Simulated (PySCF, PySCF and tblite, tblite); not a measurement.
# C₇H₈O: a path driven as rotation about a bond, and NMR exchange, part 2 of 2

PySCF and tblite. Atoms count from 0.

### 11 Single-point energy, minimum 1: PBE0/pcSseg-1

The job: settings as JSON, then the geometry in Å.

```
{"job": {"kind": "sp", "xc": "PBE0", "basis": "pcSseg-1", "pop": false}, "charge": 0, "multiplicity": 1}
C      2.438438     1.578769     0.853051
C      1.825691     0.612347     0.491319
C      1.099291    -0.521759     0.046588
C      1.657302    -1.734603     0.046207
C     -0.290911    -0.258874    -0.388069
C     -0.894916    -0.976382    -1.334214
O     -0.826023     0.800859     0.282259
C     -2.127287     1.203848    -0.055682
H      2.973109     2.421042     1.177375
H      2.676411    -1.876608     0.362087
H      1.111814    -2.609492    -0.259857
H     -0.373792    -1.776093    -1.824507
H     -1.902258    -0.793596    -1.659320
H     -2.344900     2.065960     0.572556
H     -2.194188     1.493734    -1.109636
H     -2.856886     0.412526     0.147010
```

Log:

```text
coarse grid: 13648 points
cycle   1  E = -346.0643765347  dE =  1.210e+00  |g| = 5.825e-01  |ddm| = 3.837e+00
cycle   2  E = -346.0406383351  dE =  2.374e-02  |g| = 7.077e-01  |ddm| = 1.267e+00
cycle   3  E = -346.1343696114  dE = -9.373e-02  |g| = 1.241e-01  |ddm| = 6.913e-01
cycle   4  E = -346.1371554263  dE = -2.786e-03  |g| = 3.701e-02  |ddm| = 1.280e-01
cycle   5  E = -346.1373821326  dE = -2.267e-04  |g| = 2.133e-02  |ddm| = 4.270e-02
cycle   6  E = -346.1374896422  dE = -1.075e-04  |g| = 4.752e-03  |ddm| = 1.777e-02
cycle   7  E = -346.1374935302  dE = -3.888e-06  |g| = 2.499e-03  |ddm| = 5.560e-03
final grid: 132640 points
cycle   8  E = -346.1990255880  dE = -3.262e-05  |g| = 1.325e-02  |ddm| = 6.639e-02
cycle   9  E = -346.1989636520  dE =  6.194e-05  |g| = 2.214e-02  |ddm| = 2.589e-02
cycle  10  E = -346.1990582702  dE = -9.462e-05  |g| = 2.926e-03  |ddm| = 1.863e-02
cycle  11  E = -346.1990604359  dE = -2.166e-06  |g| = 8.108e-04  |ddm| = 3.245e-03
cycle  12  E = -346.1990605805  dE = -1.446e-07  |g| = 1.874e-04  |ddm| = 7.224e-04
cycle  13  E = -346.1990605876  dE = -7.014e-09  |g| = 7.460e-05  |ddm| = 2.028e-04
cycle  14  E = -346.1990605888  dE = -1.257e-09  |g| = 2.271e-05  |ddm| = 6.994e-05
cycle  15  E = -346.1990605889  dE = -1.166e-10  |g| = 6.154e-06  |ddm| = 2.492e-05
converged SCF energy = -346.1990605889
```

It took 8.7 s on 1 thread of Arm Neoverse V2, shared host; peak memory 0.62 GiB.

This run: HOMO -6.54 eV, LUMO -1.20 eV; dipole 1.21 D.

**Single-point energy, saddle of leg 2: PBE0/pcSseg-1**

The job: settings as JSON, then the geometry in Å.

```
{"job": {"kind": "sp", "xc": "PBE0", "basis": "pcSseg-1", "pop": false}, "charge": 0, "multiplicity": 1}
C      2.309156     1.473295     1.367435
C      1.755437     0.570722     0.803047
C      1.117740    -0.508940     0.135687
C      1.810607    -1.622189    -0.123633
C     -0.299805    -0.286417    -0.218595
C     -1.059855    -1.183311    -0.848424
O     -0.711256     0.950575     0.185925
C     -2.037470     1.326451    -0.073933
H      2.786650     2.266517     1.860613
H      2.843166    -1.704582     0.168564
H      1.380349    -2.469736    -0.625009
H     -0.665025    -2.137823    -1.135810
H     -2.088881    -1.004988    -1.098549
H     -2.145557     2.331643     0.329902
H     -2.246654     1.341799    -1.148912
H     -2.748602     0.656985     0.421691
```

Log:

```text
coarse grid: 13648 points
cycle   1  E = -346.0619341651  dE =  1.214e+00  |g| = 5.858e-01  |ddm| = 3.875e+00
cycle   2  E = -346.0363770352  dE =  2.556e-02  |g| = 7.165e-01  |ddm| = 1.371e+00
cycle   3  E = -346.1327721423  dE = -9.640e-02  |g| = 1.259e-01  |ddm| = 7.571e-01
cycle   4  E = -346.1356449160  dE = -2.873e-03  |g| = 3.751e-02  |ddm| = 1.217e-01
cycle   5  E = -346.1358801480  dE = -2.352e-04  |g| = 2.130e-02  |ddm| = 4.361e-02
cycle   6  E = -346.1359883286  dE = -1.082e-04  |g| = 4.597e-03  |ddm| = 1.816e-02
cycle   7  E = -346.1359917118  dE = -3.383e-06  |g| = 2.598e-03  |ddm| = 5.516e-03
final grid: 132640 points
cycle   8  E = -346.1974597352  dE = -3.139e-05  |g| = 1.350e-02  |ddm| = 6.964e-02
cycle   9  E = -346.1973897602  dE =  6.997e-05  |g| = 2.307e-02  |ddm| = 2.738e-02
cycle  10  E = -346.1974935100  dE = -1.037e-04  |g| = 3.047e-03  |ddm| = 2.010e-02
cycle  11  E = -346.1974958720  dE = -2.362e-06  |g| = 8.261e-04  |ddm| = 3.331e-03
cycle  12  E = -346.1974960220  dE = -1.500e-07  |g| = 1.841e-04  |ddm| = 7.536e-04
cycle  13  E = -346.1974960288  dE = -6.817e-09  |g| = 7.293e-05  |ddm| = 1.988e-04
cycle  14  E = -346.1974960300  dE = -1.191e-09  |g| = 2.191e-05  |ddm| = 6.690e-05
cycle  15  E = -346.1974960301  dE = -1.071e-10  |g| = 5.989e-06  |ddm| = 2.353e-05
converged SCF energy = -346.1974960301
```

Wall time 8.8 s (1 thread of Arm Neoverse V2, shared host); peak memory 0.62 GiB.

This run: HOMO -6.41 eV, LUMO -1.33 eV; dipole 1.21 D.

### 12 Kinetics and line shapes

The job: settings as JSON, then the geometry in Å.

```
{"job": {"smiles": "C#CC(=C)C(=C)OC", "charge": 0, "mult": 1, "motion": "rotation", "what": "diene or enone", "atoms": [2, 4], "drives": [{"terms": [["t", [1, 2, 4, 5], 0.25], ["t", [1, 2, 4, 6], 0.25], ["t", [3, 2, 4, 5], 0.25], ["t", [3, 2, 4, 6], 0.25]], "by": 180, "n": 12}], "study": "path", "level": {"kind": "nmr", "xc": "PBE0", "basis": "pcSseg-1"}, "fields": [90, 270, 400], "first": 4, "seed": 46, "kind": "path"}, "charge": 0, "multiplicity": 1}
C      3.253850     0.473102    -0.794695
C      2.218938     0.121186    -0.298891
C      1.021290    -0.319060     0.323327
C      1.073927    -1.071133     1.427697
C     -0.251080     0.088797    -0.300161
C     -0.291938     0.839645    -1.402395
O     -1.332917    -0.389096     0.380527
C     -2.608453    -0.070797    -0.111553
H      4.153349     0.785507    -1.235294
H      2.014894    -1.356895     1.865413
H      0.173530    -1.410227     1.907209
H      0.622764     1.164191    -1.861198
H     -1.205934     1.149086    -1.874301
H     -3.317071    -0.542776     0.567435
H     -2.776144     1.011336    -0.117600
H     -2.756602    -0.463923    -1.122843
```

Log:

```text
stationary points (kcal/mol above the start)
  n  kind          group   xTB      DFT    lowest mode
  0  minimum      Cs       0.00     0.00      35.0
  1  saddle       C1       3.48     5.88     -48.2
  2  intermediate C1       1.83     3.81      42.4
  3  saddle       Cs       2.12     4.78     -39.4
  4  minimum      C1       1.83     3.78      42.8

GFN2-xTB energies: T/K, barrier G, reaction G (kcal/mol), k forward, k back (1/s)
 150.00     3.41     1.76   6.62e+07   1.23e+10
 200.00     3.48     1.76   1.24e+09   5.15e+10
 250.00     3.56     1.75    7.2e+09   1.22e+11
 298.15     3.65     1.74   2.23e+10   2.11e+11
 350.00     3.76     1.74   5.29e+10   3.22e+11
 400.00     3.87     1.73   9.83e+10   4.35e+11
 500.00     4.11     1.72   2.33e+11   6.62e+11

PBE0/pcSseg-1 + D3(BJ) energies: T/K, barrier G, reaction G (kcal/mol), k forward, k back (1/s)
 150.00     5.81     3.71   2.03e+04   2.62e+09
 200.00     5.88     3.71   2.79e+06   1.57e+10
 250.00     5.97     3.70   5.33e+07   4.58e+10
 298.15     6.06     3.69   3.57e+08   9.12e+10
 350.00     6.16     3.69   1.54e+09   1.55e+11
 400.00     6.27     3.68   4.39e+09   2.26e+11
 500.00     6.52     3.68   1.91e+10   3.86e+11
```

Barriers by level (kcal/mol; entropies in cal/(mol K)). Zero-point and thermal terms come from xTB in every row. ΔG‡ leaves symmetry out; the rate counts equivalent paths (a factor of 2) and all 2 saddles; effective ΔG‡, where given, is the barrier that would give that rate by Eyring's equation alone:

| level | ΔE‡ | with zero-point | ΔH‡ | ΔS‡ | ΔG‡ (298 K) | ΔE of reaction | k at 298 K (1/s) | effective ΔG‡ |
| --- | --- | --- | --- | --- | --- | --- | --- | --- |
| GFN2-xTB | 3.48 | 3.27 | 2.86 | -2.6 | 3.65 | 1.83 | 2.2e+10 | 3.34 |
| PBE0/pcSseg-1 + D3(BJ) | 5.88 | 5.67 | 5.27 | -2.6 | 6.06 | 3.78 | 3.6e+08 | 5.78 |

Sites that the driver pairs across this motion, and where their lines would merge (no couplings; faster rotations or exchange between molecules can average them sooner):

| nucleus | sites: shielding (ppm) | proton frequency (MHz) | spread (Hz) | coalescence (K) | lines at 298 K |
| --- | --- | --- | --- | --- | --- |
| ¹⁷O | O6: 228.5; O6 (end): 212.1 | 400 | 893 | not given | – |
| ¹³C | C5: 95.6; C5 (end): 102.3 | 400 | 673 | not given | – |
| ¹³C | C2: 54.8; C2 (end): 50.8 | 400 | 404 | not given | – |
| ¹³C | C4: 20.4; C4 (end): 17.3 | 400 | 312 | not given | – |
| ¹H | H11: 26.43; H11 (end): 27.10 | 400 | 268 | not given | – |
| ¹³C | C0: 98.6; C0 (end): 96.6 | 400 | 195 | not given | – |
| ¹H | H12: 27.40; H12 (end): 27.78 | 400 | 153 | not given | – |
| ¹³C | C3: 54.2; C3 (end): 55.6 | 400 | 139 | not given | – |

A dash: the driver gave no coalescence for this row (it judged the minor form too scarce).

Rows that set an atom against itself at the end compare its shielding in the two forms.

Lines of quadrupolar nuclei are broad, so their coalescence could hardly be seen.

### 13 Outcome

This closing draws on all 2 parts.

```
                        quantity                             value
barrier (PBE0/pcSseg-1 + D3(BJ))  ΔE‡ 5.9, ΔG‡(298 K) 6.1 kcal/mol
              barrier (GFN2-xTB)                  ΔE‡ 3.5 kcal/mol
                   rate at 298 K                       3.6e+08 s⁻¹
                 end of the path       3.8 kcal/mol from the start
```

In words: DFT puts the top 5.9 kcal/mol above the start (xTB: 3.5); the rate from the DFT barrier is 3.6e+08 s⁻¹ at 298 K. An error of 1.4 kcal/mol changes that rate tenfold.
